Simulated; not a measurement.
# Nb3Te2HC4: from a guess to a relaxed structure, part 3 of 3

Where does this trial cell of Nb3Te2HC4 go when cell and atoms are let free?

DFT PBE, scalar-relativistic, plane waves, PAW. The steps go on from the part before.

### Step 5. Relaxation on the finer mesh

The end of the coarse run is made exact in the group found at a tolerance of 0.06 Å and reduced to its primitive cell.

The input, input.yaml:

```yaml
crystal:
  lattice:
    - [4.2063056783, 0.0, 0.0]
    - [0.0, 4.2063056783, 0.0]
    - [0.0, 0.0, 9.4759094796]
  atoms:
    - { symbol: Nb, position: [0.0, 0.0, 0.5] }
    - { symbol: Nb, position: [0.0, 0.0, 0.0] }
    - { symbol: Nb, position: [0.5, 0.5, 0.5] }
    - { symbol: Te, position: [0.5, 0.0, 0.7769262187] }
    - { symbol: Te, position: [0.0, 0.5, 0.2230737813] }
    - { symbol: H, position: [0.5, 0.5, 0.0] }
    - { symbol: C, position: [0.0, 0.5, 0.9785865971] }
    - { symbol: C, position: [0.5, 0.0, 0.4534590928] }
    - { symbol: C, position: [0.5, 0.0, 0.0214134029] }
    - { symbol: C, position: [0.0, 0.5, 0.5465409072] }
basis:
  ecutwfc: 420
kpoints:
  mp_grid: { grid: [10, 10, 4] }
hamiltonian:
  xc: pbe
scf:
  occupations: { method: gaussian, width: 0.1 }
output:
  forces: true
  stress: true
  eigenvalues: true
  write_density: true
  write_potential: true
  elf: true
  volumetric_format: npy
relax:
  adjacent_minimum: "off"
  f_tol: 0.01
  max_steps: 80
  cell: { stress_tol: 0.05 }
```

Run with:

```sh
$ dft run input.yaml --threads 1 --pin off --max-ram 2560MiB --backend cpu --events-out ev --progress --plain --runs-dir out
```

Log:

```text
Warning: RAYON_NUM_THREADS=1 ignored (pool sized by the plan → 1); use --threads N
Engine: dft, x86_64-unknown-linux-gnu
Pseudopotentials: kind: paw
Pseudopotential: Nb, paw, valence charge 13, recommended cutoff 420 eV (normal), Nb.paw
Pseudopotential: Te, paw, valence charge 16, recommended cutoff 420 eV (normal), Te.paw
Pseudopotential: H, paw, valence charge 1, recommended cutoff 420 eV (normal), H.paw
Pseudopotential: C, paw, valence charge 4, recommended cutoff 420 eV (normal), C.paw
Functional definition: PBE
  parameter kappa = 0.804
  parameter beta = 0.06672455060314922
  exchange = pbe_x(kappa = kappa, mu = beta*pi^2/3)
  correlation = pbe_c(beta = beta)
Crystal: 10 atoms, lattice volume = 167.657 Å³
Basis set: ecut = 420 eV, 3243 PW (Γ), exchange–correlation on 60×60×128 points (8 copies of the dense FFT grid, shifted against one another)
Bands: 54, of which v1, the nominal top of the filled ones, is band 44 counted from 1 (43 counted from 0)
Symmetry: 8 space group operations
Space group: P-4m2 (ITA 115), of the structure as read, at distance tolerance 5.5e-5 Å
k-points: 63 of 400 (time reversal used)
Non-local potential: Nb, projectors of the file, l = 0: 3, l = 1: 2, l = 2: 2, l = 3: 1
Non-local potential: Te, projectors of the file, l = 0: 2, l = 1: 2, l = 2: 2, l = 3: 2
Non-local potential: H, projectors of the file, l = 0: 2, l = 1: 1
Non-local potential: C, projectors of the file, l = 0: 2, l = 1: 2, l = 2: 1
PAW form: soft (Blöchl's): semilocal exchange-correlation on the pseudo side does not see the compensation charge
PAW one-centre angular grid: Nb, 590 points (default); XC on 64 Gauss nodes
PAW one-centre angular grid: Te, 590 points (default); XC on 64 Gauss nodes
PAW one-centre angular grid: H, 110 points (default); XC on 64 Gauss nodes
PAW one-centre angular grid: C, 110 points (default); XC on 64 Gauss nodes
Initial density: superposition of atomic densities (neutral atoms: chi_scale 0, normalization atom), corrected by the library's trained network
Initial wavefunctions: pseudopotential atomic-orbital guess
Functional: x = pbe(κ = 0.804, μ = 0.2195149727645171), c = pbe(β = 0.06672455060314922)
SCF iter   1: F=—  HF=-28628.561914 eV  |F-HF|=—  |Δ(HF+E_count)|=         —  Δρ=8.67e-3  dr2=9.09e-2  ethr=1.77e-3  ⟨swp⟩=6.3  Hψ=13142  notcnv=0
preconditioner: auto → LDOS  [metal: Δε(μ)=0.021 eV  Ē_g=6.697 eV  σ=0.100 eV  W_gap=0.12  n_scr=38 (ndim 8)  ℏωp=19.0 eV  f_vac=0.022  D(μ)=5.48/eV (n_scr^D=38)  β→1.0]
SCF iter   2: F=—  HF=-28628.555539 eV  |F-HF|=—  |Δ(HF+E_count)|=   6.37e-3  Δρ=2.89e-3  dr2=1.63e-2  ethr=1.03e-4  ⟨swp⟩=2.0  Hψ=5340  notcnv=0  defer=22
SCF iter   3: F=—  HF=-28628.552853 eV  |F-HF|=—  |Δ(HF+E_count)|=   2.69e-3  Δρ=8.22e-4  dr2=1.52e-3  ethr=1.85e-5  ⟨swp⟩=2.0  Hψ=4454  notcnv=0  defer=22
SCF iter   4: F=—  HF=-28628.552758 eV  |F-HF|=—  |Δ(HF+E_count)|=   9.54e-5  Δρ=2.64e-4  dr2=1.57e-4  ethr=1.73e-6  ⟨swp⟩=2.0  Hψ=4441  notcnv=0  defer=22
SCF iter   5: F=—  HF=-28628.552747 eV  |F-HF|=—  |Δ(HF+E_count)|=   1.07e-5  Δρ=6.97e-5  dr2=1.03e-5  ethr=1.79e-7  ⟨swp⟩=2.0  Hψ=4496  notcnv=0  defer=22
SCF iter   6: F=—  HF=-28628.552857 eV  |F-HF|=—  |Δ(HF+E_count)|=   1.10e-4  Δρ=1.98e-5  dr2=1.16e-6  ethr=1.17e-8  ⟨swp⟩=2.0  Hψ=4650  notcnv=0  defer=21
SCF iter   7: F=-28628.552857 eV  HF=-28628.552857 eV  |F-HF|=2.90e-8  |Δ(HF+E_count)|=   3.72e-7  Δρ=4.89e-6  dr2=5.24e-8  ethr=1.14e-10  ⟨swp⟩=12.5  Hψ=25826  notcnv=0
SCF 1 converged in 7 iterations: F = -28628.552857 eV  dr2 = 5.24e-8
relax step   1: F+E_penalty+E_count = -28628.55285717 eV  Δ(F+E_penalty+E_count) = +0.000e0 eV  max|allowed force component| = 1.908e-1 eV/Å  Δτ_max = 0.0000 Å  P = +0.123 GPa  Ω = 167.657 Å³  (7 SCF iters, dr2 threshold 1.00e-7 eV, accepted)
Crystal: 10 atoms, lattice volume = 161.864 Å³
Basis set: ecut = 420 eV, 3107 PW (Γ), exchange–correlation on 60×60×128 points (8 copies of the dense FFT grid, shifted against one another)
Initial density: handed on by an earlier stage of this run
Initial wavefunctions: those handed on with the density
iter 1 solved again at ethr=9.63e-5 eV; its pass at ethr=3.10e-3 eV (dr2=8.47e-2 eV) is discarded
SCF iter   1: F=—  HF=-28628.584299 eV  |F-HF|=—  |Δ(HF+E_count)|=         —  Δρ=5.71e-3  dr2=8.50e-2  ethr=9.63e-5  ⟨swp⟩=1.2  Hψ=18525  notcnv=0
preconditioner: auto → Kerker (q_TF=auto, 2.465 Å⁻¹)  [metal: Δε(μ)=0.009 eV  Ē_g=6.768 eV  σ=0.100 eV  W_gap=0.05  n_scr=38 (ndim 8)  ℏωp=19.4 eV  f_vac=0.009  D(μ)=5.35/eV (n_scr^D=38)]
SCF iter   2: F=—  HF=-28628.576641 eV  |F-HF|=—  |Δ(HF+E_count)|=   7.66e-3  Δρ=3.14e-3  dr2=3.14e-2  ethr=9.63e-5  ⟨swp⟩=1.0  Hψ=3402  notcnv=0
SCF iter   3: F=—  HF=-28628.573143 eV  |F-HF|=—  |Δ(HF+E_count)|=   3.50e-3  Δρ=4.76e-4  dr2=9.41e-4  ethr=3.57e-5  ⟨swp⟩=2.0  Hψ=4176  notcnv=0
SCF iter   4: F=—  HF=-28628.573222 eV  |F-HF|=—  |Δ(HF+E_count)|=   7.83e-5  Δρ=1.44e-4  dr2=8.28e-5  ethr=1.07e-6  ⟨swp⟩=2.0  Hψ=4377  notcnv=0
SCF iter   5: F=—  HF=-28628.573231 eV  |F-HF|=—  |Δ(HF+E_count)|=   9.89e-6  Δρ=5.08e-5  dr2=9.58e-6  ethr=9.41e-8  ⟨swp⟩=2.6  Hψ=5449  notcnv=0
SCF iter   6: F=—  HF=-28628.573234 eV  |F-HF|=—  |Δ(HF+E_count)|=   2.48e-6  Δρ=1.76e-5  dr2=1.10e-6  ethr=1.09e-8  ⟨swp⟩=2.0  Hψ=4546  notcnv=0
SCF iter   7: F=-28628.573234 eV  HF=-28628.573234 eV  |F-HF|=2.08e-8  |Δ(HF+E_count)|=   1.41e-7  Δρ=6.15e-6  dr2=1.39e-7  ethr=1.14e-9  ⟨swp⟩=11.1  Hψ=25115  notcnv=0
SCF 2 converged in 7 iterations: F = -28628.573234 eV  dr2 = 1.39e-7
relax step   2: F+E_penalty+E_count = -28628.57323401 eV  Δ(F+E_penalty+E_count) = -2.038e-2 eV  max|allowed force component| = 2.220e-1 eV/Å  Δτ_max = 0.0513 Å  P = +1.052 GPa  Ω = 161.864 Å³  energy of the carried Pulay correction = +5.498e-3 eV  (7 SCF iters, dr2 threshold 1.00e-6 eV, accepted)
Crystal: 10 atoms, lattice volume = 164.950 Å³
Basis set: ecut = 420 eV, 3139 PW (Γ), exchange–correlation on 60×60×128 points (8 copies of the dense FFT grid, shifted against one another)
iter 1 solved again at ethr=5.80e-5 eV; its pass at ethr=3.10e-3 eV (dr2=5.11e-2 eV) is discarded
SCF iter   1: F=—  HF=-28628.588514 eV  |F-HF|=—  |Δ(HF+E_count)|=         —  Δρ=3.65e-3  dr2=5.11e-2  ethr=5.80e-5  ⟨swp⟩=1.0  Hψ=18417  notcnv=0
preconditioner: auto → LDOS  [metal: Δε(μ)=0.013 eV  Ē_g=6.712 eV  σ=0.100 eV  W_gap=0.07  n_scr=38 (ndim 8)  ℏωp=19.2 eV  f_vac=0.015  D(μ)=5.29/eV (n_scr^D=38)  β→1.0]
SCF iter   2: F=—  HF=-28628.580486 eV  |F-HF|=—  |Δ(HF+E_count)|=   8.03e-3  Δρ=1.69e-3  dr2=6.10e-3  ethr=5.80e-5  ⟨swp⟩=2.0  Hψ=4659  notcnv=0
SCF iter   3: F=—  HF=-28628.579604 eV  |F-HF|=—  |Δ(HF+E_count)|=   8.82e-4  Δρ=6.13e-4  dr2=1.11e-3  ethr=6.93e-6  ⟨swp⟩=2.0  Hψ=4646  notcnv=0
SCF iter   4: F=—  HF=-28628.579433 eV  |F-HF|=—  |Δ(HF+E_count)|=   1.70e-4  Δρ=1.71e-4  dr2=1.35e-4  ethr=1.27e-6  ⟨swp⟩=2.0  Hψ=4591  notcnv=0
SCF iter   5: F=—  HF=-28628.579512 eV  |F-HF|=—  |Δ(HF+E_count)|=   7.83e-5  Δρ=5.05e-5  dr2=1.10e-5  ethr=1.53e-7  ⟨swp⟩=2.4  Hψ=4982  notcnv=0
SCF iter   6: F=-28628.579511 eV  HF=-28628.579511 eV  |F-HF|=1.82e-7  |Δ(HF+E_count)|=   9.19e-7  Δρ=1.20e-5  dr2=3.67e-7  ethr=1.14e-9  ⟨swp⟩=10.5  Hψ=27100  notcnv=0
SCF 3 converged in 6 iterations: F = -28628.579511 eV  dr2 = 3.67e-7
relax step   3: F+E_penalty+E_count = -28628.57951053 eV  Δ(F+E_penalty+E_count) = -6.277e-3 eV  max|allowed force component| = 1.672e-1 eV/Å  Δτ_max = 0.0342 Å  P = -0.549 GPa  Ω = 164.950 Å³  energy of the carried Pulay correction = +2.546e-3 eV  (6 SCF iters, dr2 threshold 1.00e-6 eV, accepted)
[... 10 lines left out ...]
relax step   4: F+E_penalty+E_count = -28628.58411010 eV  Δ(F+E_penalty+E_count) = -4.600e-3 eV  max|allowed force component| = 1.031e-1 eV/Å  Δτ_max = 0.0152 Å  P = -0.118 GPa  Ω = 164.424 Å³  energy of the carried Pulay correction = +3.046e-3 eV  (5 SCF iters, dr2 threshold 1.00e-6 eV, accepted)
[... 9 lines left out ...]
relax step   5: F+E_penalty+E_count = -28628.58910640 eV  Δ(F+E_penalty+E_count) = -4.996e-3 eV  max|allowed force component| = 1.163e-1 eV/Å  Δτ_max = 0.0323 Å  P = +0.125 GPa  Ω = 163.497 Å³  energy of the carried Pulay correction = +3.929e-3 eV  (5 SCF iters, dr2 threshold 6.64e-7 eV, accepted)
[... 9 lines left out ...]
relax step   6: F+E_penalty+E_count = -28628.59120810 eV  Δ(F+E_penalty+E_count) = -2.102e-3 eV  max|allowed force component| = 3.512e-2 eV/Å  Δτ_max = 0.0127 Å  P = +0.053 GPa  Ω = 163.454 Å³  energy of the carried Pulay correction = +3.971e-3 eV  (5 SCF iters, dr2 threshold 8.45e-7 eV, accepted)
[... 9 lines left out ...]
relax step   7: F+E_penalty+E_count = -28628.59179700 eV  Δ(F+E_penalty+E_count) = -5.889e-4 eV  max|allowed force component| = 6.156e-3 eV/Å  Δτ_max = 0.0068 Å  P = +0.005 GPa  Ω = 163.277 Å³  energy of the carried Pulay correction = +4.139e-3 eV  (5 SCF iters, dr2 threshold 7.71e-8 eV, accepted)
Initial wavefunctions: pseudopotential atomic-orbital guess (no wavefunctions were taken with the density)
iter 1 solved again at ethr=1.20e-7 eV; its pass at ethr=3.10e-3 eV (dr2=1.06e-4 eV) is discarded
SCF iter   1: F=—  HF=-28628.588369 eV  |F-HF|=—  |Δ(HF+E_count)|=         —  Δρ=7.96e-5  dr2=1.91e-6  ethr=1.20e-7  ⟨swp⟩=3.9  Hψ=22435  notcnv=0
preconditioner: auto → LDOS  [metal: Δε(μ)=0.011 eV  Ē_g=6.733 eV  σ=0.100 eV  W_gap=0.06  n_scr=38 (ndim 8)  ℏωp=19.3 eV  f_vac=0.012  D(μ)=5.17/eV (n_scr^D=38)  β→1.0]
SCF iter   2: F=—  HF=-28628.588464 eV  |F-HF|=—  |Δ(HF+E_count)|=   9.54e-5  Δρ=1.68e-5  dr2=5.97e-7  ethr=2.16e-9  ⟨swp⟩=2.0  Hψ=5993  notcnv=0
SCF iter   3: F=—  HF=-28628.588464 eV  |F-HF|=—  |Δ(HF+E_count)|=   1.05e-7  Δρ=6.84e-6  dr2=1.02e-7  ethr=6.78e-10  ⟨swp⟩=2.0  Hψ=5975  notcnv=0
SCF iter   4: F=—  HF=-28628.588464 eV  |F-HF|=—  |Δ(HF+E_count)|=   1.65e-8  Δρ=1.19e-6  dr2=2.74e-9  ethr=1.16e-10  ⟨swp⟩=2.0  Hψ=5951  notcnv=0
SCF iter   5: F=—  HF=-28628.588464 eV  |F-HF|=—  |Δ(HF+E_count)|=  2.76e-10  Δρ=2.83e-7  dr2=1.86e-10  ethr=3.12e-12  ⟨swp⟩=2.0  Hψ=6004  notcnv=0
SCF iter   6: F=-28628.588464 eV  HF=-28628.588464 eV  |F-HF|=3.27e-11  |Δ(HF+E_count)|=  7.28e-12  Δρ=8.67e-8  dr2=3.61e-11  ethr=1.00e-12  ⟨swp⟩=7.3  Hψ=16969  notcnv=0
SCF 8 converged in 6 iterations: F = -28628.588464 eV  dr2 = 3.61e-11
relax step   8: F+E_penalty+E_count = -28628.58846412 eV  Δ(F+E_penalty+E_count) = +3.333e-3 eV  max|allowed force component| = 6.409e-3 eV/Å  Δτ_max = 0.0000 Å  P = -0.018 GPa  Ω = 163.277 Å³  stress off target by 2.40e-2 GPa  SCF on the basis re-selected at this cell (its energy is not comparable with the rows above)  (6 SCF iters)
basis re-selected at this cell: Δ(F+E_penalty+E_count) = +3.333e-3 eV, ΔP = -0.024 GPa vs the last step (what re-selecting the basis moved, of the pressure what is left beyond the Pulay correction that the steps carried, after the strain that the cell walked since its last selection, with what the two solves' SCF thresholds leave and, on support functions, any second-order correction that the steps lacked; it is no measure of the basis error at this ecutwfc). This SCF's stress stands 2.40e-2 GPa from its target on what of the cell is left free (relax.cell.stress_tol is 5.00e-2 GPa) and its largest allowed force component is 6.41e-3 eV/Å (relax.f_tol is 1.00e-2 eV/Å): within both
SCF converged after 6 iterations
Free energy (F): -28628.588464 eV
Harris-Foulkes:  -28628.588464 eV  (|F-HF|=3.27e-11)
Internal energy: -28628.562608 eV  (E = F + TS)
E sigma→0 (E₀):  -28628.575536 eV
Entropy (-TS):   -0.025856 eV (-2.586 meV/atom)
Fermi energy:    11.041296 eV
--- Per-component energies (eV) ---
  E_band       = -882.150702
  E_kinetic    = 1891.607501
  E_local      = -6004.315091  (includes V_loc(G=0)·N_el)
  E_nonlocal   = -155.762357
  E_hartree    = 2789.101195
  E_xc         = -970.882054
  E_vxc        = -1089.479669  (∫ρ·V_xc dr)
  E_paw        = -18936.672979  (= ΣΔE_a)
  E_vpaw       = -1102.402185  (= ΣTr[D̂ρ^β])
  E_aug_tail   = -0.001145  (compensation charges beyond the density's cutoff)
  E_ewald      = -7241.637678
  E_smearing   = -0.025856  (= −TS)
  E_closure    = 0.000000  (closes the sum)
  Σ components = -28628.588464   (vs F -28628.588464, Δ=0.00e0)
--- Forces (eV/Å), atoms counted from 1 ---
  atom   1  Nb     0.00000000     0.00000000     0.00000000
  atom   2  Nb    -0.00000000    -0.00000000    -0.00000000
  atom   3  Nb    -0.00000000    -0.00000000    -0.00000000
  atom   4  Te     0.00000000    -0.00000000    -0.00629076
  atom   5  Te    -0.00000000     0.00000000     0.00629076
  atom   6  H      0.00000000     0.00000000     0.00000000
  atom   7  C     -0.00000000    -0.00000000    -0.00640946
  atom   8  C     -0.00000000    -0.00000000     0.00228712
  atom   9  C     -0.00000000    -0.00000000     0.00640946
  atom  10  C     -0.00000000    -0.00000000    -0.00228712
  max |Σ_I F_I| component: 7.25e-16 eV/Å
--- Stress (GPa, compression-positive) ---
       -0.015409      -0.000000      -0.000000
       -0.000000      -0.015409       0.000000
       -0.000000       0.000000      -0.024027
  P = ⅓ Tr σ = -0.0183 GPa (-0.183 kbar)
--- Band table (eV; the first three rows and the last of 63) ---
  k-point 0: bands = ["-44.3364", "-44.1506", "-43.8440", "-26.1861", "-26.1860", "-26.1697", "-26.1697", "-26.1354", "-26.1354", "-26.0348", "-26.0340", "-26.0288", "-26.0288", "-20.6396", "-20.6396", "-20.5997", "-20.3736", "-20.0368", "-20.0100", "-20.0100", "-19.9808", "-19.9808", "-2.0174", "-0.9014", "-0.5770", "0.1805", "1.5895", "1.7701", "6.6685", "7.7123", "7.7123", "8.2551", "8.3217", "8.3697", "8.3697", "9.0801", "9.3450", "9.3450", "9.5064", "9.5064", "10.0884", "10.1040", "10.6047", "11.1904", "11.1904", "11.4947", "11.4947", "11.5784", "11.7676", "13.1408", "13.1408", "13.4159", "13.6926", "13.6926"]
  k-point 1: bands = ["-44.3364", "-44.1506", "-43.8440", "-26.1861", "-26.1860", "-26.1697", "-26.1697", "-26.1354", "-26.1354", "-26.0348", "-26.0340", "-26.0288", "-26.0288", "-20.6396", "-20.6396", "-20.5997", "-20.3736", "-20.0369", "-20.0100", "-20.0100", "-19.9808", "-19.9808", "-1.9553", "-1.2025", "-0.2555", "0.1634", "1.5015", "1.7750", "6.8547", "7.7008", "7.7008", "7.9945", "8.3217", "8.4357", "8.4357", "8.8756", "9.1907", "9.1907", "9.5778", "9.5778", "9.9620", "10.6167", "10.7546", "11.1931", "11.1931", "11.5667", "11.5667", "11.5783", "11.7456", "13.0249", "13.0249", "13.1963", "13.4161", "13.8217"]
  k-point 2: bands = ["-44.3364", "-44.1506", "-43.8440", "-26.1861", "-26.1860", "-26.1697", "-26.1697", "-26.1354", "-26.1354", "-26.0347", "-26.0341", "-26.0288", "-26.0288", "-20.6396", "-20.6396", "-20.5997", "-20.3736", "-20.0369", "-20.0100", "-20.0100", "-19.9808", "-19.9808", "-1.8621", "-1.4192", "0.0151", "0.0913", "1.4080", "1.7761", "7.3254", "7.3967", "7.6902", "7.6902", "8.3217", "8.5189", "8.5189", "8.8761", "9.0564", "9.0564", "9.6123", "9.6123", "9.8560", "10.6298", "11.1948", "11.1948", "11.3966", "11.5782", "11.6439", "11.6439", "11.7064", "12.6445", "12.9241", "12.9241", "13.4160", "13.9466"]
  k-point 62: bands = ["-44.3011", "-44.1844", "-43.8431", "-26.1855", "-26.1855", "-26.1707", "-26.1691", "-26.1360", "-26.1356", "-26.0314", "-26.0314", "-26.0296", "-26.0296", "-20.7835", "-20.7835", "-20.5627", "-20.4023", "-20.0277", "-20.0116", "-20.0116", "-19.9120", "-19.9120", "-0.5206", "-0.5206", "2.0428", "2.0428", "2.7078", "2.7078", "4.4897", "5.2034", "5.2451", "6.1134", "6.1134", "6.2336", "7.0571", "7.1361", "7.1854", "7.7029", "8.0387", "8.1022", "9.1704", "9.1704", "9.1890", "12.3551", "12.4826", "12.9738", "12.9831", "12.9831", "12.9849", "13.0215", "13.0215", "13.2355", "14.6860", "14.6860"]
--- Relaxed structure (7 steps of the walk, 7 accepted, 1 SCFs on fresh bases) ---
  F+E_penalty+E_count = -28628.58846412 eV   max|allowed force component| = 6.409e-3 eV/Å   (the final SCF, on the basis selected at the relaxed cell)
  cell:  # Å, volume = 163.2774 Å³
    - [4.205546450190072, 0.0, -2.2331130826978515e-32]
    - [0.0, 4.205546450190072, 0.0]
    - [-5.030727447727382e-32, 0.0, 9.23169085040188]
  atoms:
    - { symbol: Nb, position: [9.816675526147373e-33, 0.0, 0.5] }
    - { symbol: Nb, position: [-1.03294869342297e-32, 0.0, 1.876433672888235e-19] }
    - { symbol: Nb, position: [0.49999999999999994, 0.49999999999999994, 0.5] }
    - { symbol: Te, position: [0.49999999999999994, 0.0, 0.7711343044728879] }
    - { symbol: Te, position: [-5.933960579238338e-33, 0.49999999999999994, 0.22886569552711228] }
    - { symbol: H, position: [0.49999999999999994, 0.49999999999999994, 1.876433672888235e-19] }
    - { symbol: C, position: [-1.142836852297754e-32, 0.49999999999999994, 0.9682494403619899] }
    - { symbol: C, position: [0.49999999999999994, 0.0, 0.45175679343415565] }
    - { symbol: C, position: [0.49999999999999994, 0.0, 0.03175055963801028] }
    - { symbol: C, position: [1.4944789606970627e-32, 0.49999999999999994, 0.5482432065658444] }
```

Run time: 4.8 min. Hardware: 1 thread of INTEL XEON PLATINUM 8581C at 2.10GHz (Emerald Rapids), shared host; peak memory 0.72 GiB.

Step by step:

```
step  E - E(step 1) (eV/cell)  largest force component (eV/Å)  pressure (GPa)  volume (Å³)
   1                   0.0000                          0.1908            0.12       167.66
   2                  -0.0204                          0.2220            1.05       161.86
   3                  -0.0267                          0.1672           -0.55       164.95
   4                  -0.0313                          0.1031           -0.12       164.42
   5                  -0.0362                          0.1163            0.12       163.50
   6                  -0.0384                          0.0351            0.05       163.45
   7                  -0.0389                          0.0062            0.01       163.28
   8                  -0.0356                          0.0064           -0.02       163.28
```

Step 1 is the start. Step 8 repeats the geometry before it on a plane-wave basis chosen anew for that cell, so its energy need not be comparable with the rows above.

|  | before | after | change |
| --- | --- | --- | --- |
| a (Å) | 4.206 | 4.206 | 0.0 % |
| b (Å) | 4.206 | 4.206 | 0.0 % |
| c (Å) | 9.476 | 9.232 | -2.6 % |
| volume (Å³/atom) | 16.77 | 16.33 | -2.6 % |
| shortest distance (Å) | 2.113 | 2.123 | +0.5 % |
| space group (0.01 Å) | P-4m2 | P-4m2 | same |

The run keeps the 8 symmetry operations of the start, so it could not have lowered the symmetry.

Density in a lattice plane of the grid's cell (edges 4.21 and 9.23 Å, at 0.500 of the third edge), which holds Nb and Te and H and C.

Values in e/Å³, 12 rows by 6 columns:
```
 1.21  0.43  0.10  0.13  0.10  0.43
 0.10  0.06  0.04  0.04  0.04  0.06
 0.02  0.02  0.04  0.06  0.04  0.02
 0.18  0.12  0.08  0.10  0.08  0.12
 1.41  0.77  0.54  1.88  0.54  0.77
 1.32  0.75  2.46  4.40  2.46  0.75
 0.24  0.20  0.50  1.88  0.50  0.20
 0.66  0.38  0.15  0.10  0.15  0.38
14.83  2.08  0.20  0.06  0.20  2.08
 4.69  0.78  0.13  0.04  0.13  0.78
 0.48  0.24  0.10  0.13  0.10  0.24
 1.45  0.59  0.23  1.27  0.23  0.59
```
Columns run along the first of these edges and rows up along the second, over one cell in 6 and 12 even steps from the bottom left corner. Atoms in the plane (fractional): Nb at (0.50, 0.50), Te at (1.00, 0.23), H at (0.50, 0.00), C at (1.00, 0.97), C at (0.00, 0.55).

ELF in the same plane.

Ten even steps from '0' (0.01) to '9' (1.00):
```
1563797365
7751121157
5410000014
0000000000
0000010000
1100111001
6641000146
5761242167
0663777366
4744606447
6523777325
2211343112
3453101354
2457313754
0057414750
0146202641
3343000343
4421121124
6632797236
2553999355
```
Columns run along the first of these edges and rows up along the second, over one cell in 10 and 20 even steps from the bottom left corner. Atoms in the plane (fractional): Nb at (0.50, 0.50), Te at (1.00, 0.23), H at (0.50, 0.00), C at (1.00, 0.97), C at (0.00, 0.55).

Both are smooth fields of the valence electrons: close to the nuclei they are not physical.

Outside the cores ELF peaks at 1.00 at H; 0.92 in the shell around C, 0.6 Å from C; 0.83 beside C, off the lines to its neighbours, 0.7 Å from C.

### Step 6. Outcome

The summary covers parts 1 to 3. Changes of volume or cell count from the first structure of part 1.

| quantity | value |
| --- | --- |
| symmetry at the end (tolerance 0.05 Å) | space group P-4m2 (No. 115) |
| conventional cell | a = 4.206 Å, b = 4.206 Å, c = 9.232 Å, α = 90.00°, β = 90.00°, γ = 90.00° |
| volume | 16.33 Å³/atom |
| energy over the elements (uncorrected; H, N, O, F and Cl as molecules) | +0.78 eV/atom |
| gap on the mesh | none (metal) |

**Reading.** The space group P-4m2 (No. 115) is kept, and the volume per atom shrinks by 3.0 % from the first guess. With a positive formation energy it can't be a ground state. No finished test with a distortion of lower symmetry is shown, so the end may be a saddle point. The runs treat Te without spin-orbit coupling. Other magnetic orders were not searched.
